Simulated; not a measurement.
# CrSe3: one candidate structure, part 2 of 2

Where does CrSe3 go from the start given, BiF3 (D0_3) type (Fm-3m, No. 225)?

DFT PBE, scalar-relativistic, plane waves, PAW. Earlier steps stand in the parts before.

### Step 4. The relaxation

Contents of input.yaml:

```yaml
crystal:
  lattice:
    - [0.0, 3.3342996899, 3.3342996899]
    - [3.3342996899, 0.0, 3.3342996899]
    - [3.3342996899, 3.3342996899, 0.0]
  atoms:
    - { symbol: Cr, position: [0.0, 0.0, 0.0], spin: 3.56 }
    - { symbol: Se, position: [0.5, 0.5, 0.5] }
    - { symbol: Se, position: [0.25, 0.25, 0.25], spin: -0.2 }
    - { symbol: Se, position: [0.75, 0.75, 0.75], spin: -0.2 }
basis:
  ecutwfc: 420
kpoints:
  mp_grid: { grid: [12, 12, 12] }
hamiltonian:
  xc: pbe
scf:
  occupations: { method: gaussian, width: 0.1 }
output:
  forces: true
  stress: true
  eigenvalues: true
  populations: true
magnetization:
  spin_polarized: true
relax:
  adjacent_minimum: "off"
  f_tol: 0.01
  max_steps: 80
  cell: { stress_tol: 0.05 }
```

Started as:

```sh
> dft run input.yaml --threads 1 --pin off --max-ram 2560MiB --backend cpu --events-out ev --progress --plain --runs-dir out
```

Log (excerpt; [...] marks lines left out):

```text
Warning: RAYON_NUM_THREADS=1 ignored (pool sized by the plan → 1); use --threads N
[...]
Pseudopotentials: kind: paw
Pseudopotential: Cr, paw, valence charge 14, recommended cutoff 420 eV (normal), Cr.paw
Pseudopotential: Se, paw, valence charge 16, recommended cutoff 420 eV (normal), Se.paw
Functional definition: PBE
[...]
Crystal: 4 atoms, lattice volume = 74.139 Å³
Basis set: ecut = 420 eV, 1459 PW (Γ), exchange–correlation on 64×64×64 points (8 copies of the dense FFT grid, shifted against one another)
Bands: 40, of which v1, the nominal top of the filled ones, is band 31 counted from 1 (30 counted from 0)
Symmetry: 48 space group operations
Space group: Fm-3m (ITA 225), of the structure as read, at distance tolerance 4.2e-5 Å
Magnetic group: BNS 225.116 (UNI 1618), of the structure as read, at distance tolerance 4.2e-5 Å
k-points: 72 of 1728
[...]
Starting moments: Σ|m| = 3.96 μB on 3 of 4 sites
[...]
  P = ⅓ Tr σ = -0.0410 GPa (-0.410 kbar)
--- Band table (eV; the first three rows and the last of 144) ---
[...]
--- Relaxed structure (2 steps of the walk, 2 accepted, 1 SCFs on fresh bases) ---
  F+E_penalty+E_count = -19783.11163710 eV   max|allowed force component| = 1.214e-17 eV/Å   (the final SCF, on the basis selected at the relaxed cell)
  cell:  # Å, volume = 74.2665 Å³
    - [0.0, 3.33621784670756, 3.33621784670756]
    - [3.33621784670756, -1.019074406579118e-34, 3.33621784670756]
    - [3.33621784670756, 3.33621784670756, -2.547686016447794e-35]
  atoms:
    - { symbol: Cr, position: [1.5192386588667545e-35, -2.2412530710014497e-35, -9.77727849765733e-36] }
    - { symbol: Se, position: [0.5, 0.5, 0.5] }
    - { symbol: Se, position: [0.25, 0.25, 0.25] }
    - { symbol: Se, position: [0.75, 0.75, 0.75] }
--- Löwdin populations: 4 sites ---
  site symbol       q [e]    m [muB]
     0     Cr     13.4107     3.3778
     1     Se     15.9715    -0.1836
     2     Se     16.1512    -0.3380
     3     Se     16.1512    -0.3380
  spilling = 0.005087 (of n_electrons = 62.000000)
```

It took 68 s on 1 thread of Intel Xeon Platinum 8488C (Sapphire Rapids), shared host; peak memory 0.65 GiB.

The steps of the relaxation:

```
step  energy from step 1 (eV/cell)  largest force component (eV/Å)  pressure (GPa)  volume (Å³)
   1                        0.0000                          0.0000            0.07        74.14
   2                        0.0000                          0.0000           -0.04        74.27
   3                        0.0000                          0.0000           -0.04        74.27
```

Step 1 is the start. Step 3 repeats the geometry before it on a plane-wave basis chosen anew for that cell, so its energy need not be comparable with the rows above.

Lengths and angles in the start's conventional setting:

|  | before | after | change |
| --- | --- | --- | --- |
| a (Å) | 6.669 | 6.672 | +0.1 % |
| b (Å) | 6.669 | 6.672 | +0.1 % |
| c (Å) | 6.669 | 6.672 | +0.1 % |
| volume (Å³/atom) | 18.53 | 18.57 | +0.2 % |
| shortest distance (Å) | 2.888 | 2.889 | +0.1 % |
| space group (0.01 Å) | Fm-3m | Fm-3m | same |

The run keeps the 48 symmetry operations of the start, so it could not have lowered the symmetry.

Site by site:

| atom | moment in the atom's sphere (μB) | Löwdin electrons |
| --- | --- | --- |
| Cr1 | 3.15 | 13.41 |
| Se2 | -0.15 | 15.97 |
| Se3 | -0.27 | 16.15 |
| Se4 | -0.27 | 16.15 |

The Löwdin counts miss 0.32 of the 62 electrons, which the atomic orbitals do not span, so they are no charges.

### Step 5. Results

What follows sums up all 2 parts. Changes of volume or cell count from the first structure of part 1.

Formation energies count from the elements, computed with the same settings in runs not shown here.

```
                          quantity                                                                      value
               cell (conventional)  a = 6.672 Å, b = 6.672 Å, c = 6.672 Å, α = 90.00°, β = 90.00°, γ = 90.00°
                       space group                                                            Fm-3m (No. 225)
                            volume                                                              18.57 Å³/atom
                   gap on the mesh                                                               none (metal)
formation energy from the elements                                                             +0.471 eV/atom
                    largest moment                                                                    3.15 μB
```

The space group stayed Fm-3m, and from the first guess the volume went from 25.73 to 18.57 Å³/atom. The formation energy of +0.47 eV/atom is positive, so the elements lie lower than this structure; another structure of the compound can lie lower.
